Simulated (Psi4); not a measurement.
# BBr2F (dibromofluoroborane) at B3LYP/cc-pVDZ

Aim: the vertical ionisation energy of BBr2F (dibromofluoroborane) at B3LYP/cc-pVDZ, from 2 runs. 

The calculation is run with Psi4 1.11.

11 further runs of the same task are left out: 9 that didn't finish, 2 set aside as unsound or not needed.

### Step 1. The system as given

BBr2F has 4 atoms, charge 0, and is taken as a singlet. SMILES: `FB(Br)Br`. Geometry: relaxed at PBE0-D4/def2-TZVP.

Bond lengths: F1–B2 1.307 Å, B2–Br3 1.901 Å, B2–Br4 1.901 Å. Angles: F1–B2–Br3 119.1°, F1–B2–Br4 119.1°, Br3–B2–Br4 121.7°.

### Step 2. The energy at B3LYP/cc-pVDZ

input.inp

```
memory 2200 mb

molecule {
  F
  B 1 1.307499
  Br 2 1.900866 1 119.13251
  Br 2 1.900886 1 119.13227 3 179.97485
  symmetry c1
}

set {
  puream true
  e_convergence 1e-09
  d_convergence 1e-08
  scf_type pk
  dft_radial_points 99
  dft_spherical_points 590
}

e_tot, wfn = energy('b3lyp/cc-pVDZ', return_wfn=True)
```

Launch:

```sh
$ psi4 input.inp input.out -n 1
```

input.out:

```text
[...]
  Running in c1 symmetry.
[...]
  Nuclear repulsion =  430.662989381578996
[...]
  Multiplicity = 1
[...]
  Nalpha       = 42
  Nbeta        = 42
[...]
    Number of basis functions: 82
[...]
   @RKS iter   1: -5272.87235208236416   -2.61768e+00   1.06755e-02 ADIIS/DIIS
[...]
   @RKS iter  10: -5273.13754764837813   -6.00267e-11   7.06363e-09 DIIS
[...]
    Orbital Energies [Eh]
    ---------------------
    Doubly Occupied:
       1A   -482.896679     2A   -482.896677     3A    -62.549093
       4A    -62.549091     5A    -56.365075     6A    -56.365073
       7A    -56.363290     8A    -56.363287     9A    -56.362626
      10A    -56.362624    11A    -24.745822    12A     -8.730061
      13A     -8.730030    14A     -6.913349    15A     -6.557344
      16A     -6.557340    17A     -6.550001    18A     -6.549998
      19A     -6.547744    20A     -6.547741    21A     -2.668581
      22A     -2.668578    23A     -2.666616    24A     -2.666612
      25A     -2.664862    26A     -2.664847    27A     -2.658977
      28A     -2.658974    29A     -2.658868    30A     -2.658865
      31A     -1.261234    32A     -0.823426    33A     -0.796932
      34A     -0.588459    35A     -0.506136    36A     -0.498214
[...]
  @RKS Final Energy: -5273.13754764837813
   => Energetics <=
    Nuclear Repulsion Energy =            430.6629893815789956
    One-Electron Energy =               -8194.6398241856295499
    Two-Electron Energy =                2649.4695306359922142
    DFT Exchange-Correlation Energy =    -158.6302434803195069
    Empirical Dispersion Energy =           0.0000000000000000
    VV10 Nonlocal Energy =                  0.0000000000000000
    Total Energy =                      -5273.1375476483781313
[...]
 Multipole Moments:
 ------------------------------------------------------------------------------------
     Multipole            Electronic (a.u.)      Nuclear  (a.u.)        Total (a.u.)
 ------------------------------------------------------------------------------------
 L = 1.  Multiply by 2.5417464519 to convert [e a0] to [Debye]
 Dipole X            :          0.0002898           -0.0004002           -0.0001105
 Dipole Y            :         -0.0000237           -0.0000116           -0.0000353
 Dipole Z            :          2.3487588           -2.2624454            0.0863134
 Magnitude           :                                                    0.0863135
[...]
```

Wall time 1.8 min (1 thread of Intel Xeon Platinum 8259CL at 2.50GHz (Skylake/Cascade Lake), shared host); peak memory 0.93 GiB.

### Step 3. The doublet cation, same level

calc.py

```python
import psi4

psi4.set_memory('2200 MB')
psi4.set_num_threads(1)
psi4.set_output_file('psi4.out', False)

m = psi4.geometry("""
1 2
F      1.316550     0.465960     0.364370
B      0.123960     0.043770     0.034160
Br    -0.483040    -1.629420     0.701450
Br    -0.957470     1.119690    -1.099980
symmetry c1
no_reorient
no_com
""")

psi4.set_options({
    'basis': 'cc-pVDZ',
    'reference': 'uks',
    'puream': True,
    'e_convergence': 1e-09,
    'd_convergence': 1e-08,
    'scf_type': 'pk',
    'dft_radial_points': 99,
    'dft_spherical_points': 590,
    'maxiter': 100,
})

e_tot = psi4.energy('B3LYP', molecule=m)
print(f'B3LYP energy: {e_tot:.10f} Eh')
for k, v in sorted(psi4.core.scalar_variables().items()):
    print(f'{k:45s} {v:18.10f}')
```

Launch:

```sh
$ python calc.py
```

psi4.out:

```text
[...]
  Running in c1 symmetry.
[...]
  Nuclear repulsion =  430.663016420337158
[...]
  Multiplicity = 2
[...]
  Nalpha       = 42
  Nbeta        = 41
[...]
    Number of basis functions: 82
[...]
   @UKS iter   1: -5272.57401734304585   -2.31935e+00   9.36321e-03 ADIIS/DIIS
[...]
   @UKS iter  13: -5272.74317386161420   -7.27596e-12   7.47838e-09 DIIS
[...]
   @S^2 Observed:                7.530732542E-01
[...]
    Orbital Energies [Eh]
    ---------------------
    Alpha Occupied:
       1A   -483.175559     2A   -483.175557     3A    -62.826505
       4A    -62.826504     5A    -56.643445     6A    -56.643443
       7A    -56.641486     8A    -56.641485     9A    -56.639582
      10A    -56.639580    11A    -24.959770    12A     -9.007444
      13A     -9.007413    14A     -7.146187    15A     -6.834601
      16A     -6.834594    17A     -6.830051    18A     -6.830049
      19A     -6.822809    20A     -6.822808    21A     -2.945917
      22A     -2.945915    23A     -2.945861    24A     -2.945851
      25A     -2.939910    26A     -2.939909    27A     -2.936691
      28A     -2.936687    29A     -2.935677    30A     -2.935675
      31A     -1.471307    32A     -1.090043    33A     -1.065162
      34A     -0.799628    35A     -0.726752    36A     -0.718707
[...]
  @UKS Final Energy: -5272.74317386161420
   => Energetics <=
    Nuclear Repulsion Energy =            430.6630164203371578
    One-Electron Energy =               -8172.5662522802904277
    Two-Electron Energy =                2627.5023236548327077
    DFT Exchange-Correlation Energy =    -158.3422616564932639
    Empirical Dispersion Energy =           0.0000000000000000
    VV10 Nonlocal Energy =                  0.0000000000000000
    Total Energy =                      -5272.7431738616141956
[...]
 Multipole Moments:
 ------------------------------------------------------------------------------------
     Multipole            Electronic (a.u.)      Nuclear  (a.u.)        Total (a.u.)
 ------------------------------------------------------------------------------------
 L = 1.  Multiply by 2.5417464519 to convert [e a0] to [Debye]
 Dipole X            :         70.6015609          -71.7134057           -1.1118448
 Dipole Y            :         24.9818378          -25.3753558           -0.3935180
 Dipole Z            :         19.5313852          -19.8391386           -0.3077533
 Magnitude           :                                                    1.2189206
[...]
```

Standard output:

```text
B3LYP energy: -5272.7431738616 Eh
CURRENT ENERGY                                  -5272.7431738616
CURRENT REFERENCE ENERGY                        -5272.7431738616
DD SOLVATION ENERGY                                 0.0000000000
DFT FUNCTIONAL TOTAL ENERGY                     -5272.7431738616
DFT TOTAL ENERGY                                -5272.7431738616
DFT VV10 ENERGY                                     0.0000000000
DFT XC ENERGY                                    -158.3422616565
GRID ELECTRONS ALPHA                               42.0000003116
GRID ELECTRONS BETA                                41.0000003266
GRID ELECTRONS TOTAL                               83.0000006383
NUCLEAR REPULSION ENERGY                          430.6630164203
ONE-ELECTRON ENERGY                             -8172.5662522803
PCM POLARIZATION ENERGY                             0.0000000000
PE ENERGY                                           0.0000000000
SCF ITERATION ENERGY                            -5272.7431738616
SCF ITERATIONS                                     13.0000000000
SCF TOTAL ENERGY                                -5272.7431738616
TWO-ELECTRON ENERGY                              2627.5023236548
XC GRID RADIAL POINTS                              99.0000000000
XC GRID SPHERICAL POINTS                          590.0000000000
XC GRID TOTAL POINTS                           216300.0000000000
```

It took 2 min on 1 thread of Intel Xeon Platinum 8259CL at 2.50GHz (Skylake/Cascade Lake), shared host; peak memory 0.94 GiB.

### Step 4. Summary of results

At B3LYP/cc-pVDZ:

```
                                          quantity           value
                       singlet BBr2F: total energy  -5273.13755 Eh
                      singlet BBr2F: dipole moment          0.22 D
                        singlet BBr2F: HOMO energy        -8.17 eV
                        singlet BBr2F: LUMO energy        -1.27 eV
                      singlet BBr2F: HOMO–LUMO gap         6.90 eV
                      doublet cation: total energy  -5272.74317 Eh
doublet cation: HOMO energy (highest over α and β)       -15.09 eV
 doublet cation: LUMO energy (lowest over α and β)       -13.29 eV
                              doublet cation: ⟨S²⟩           0.753
vertical ionisation energy (to the doublet cation)       10.731 eV
```

What this shows: Removing an electron at fixed nuclei costs 10.73 eV (247 kcal/mol). The negative HOMO energy of the first species, 8.17 eV, lies 2.56 eV below that difference.
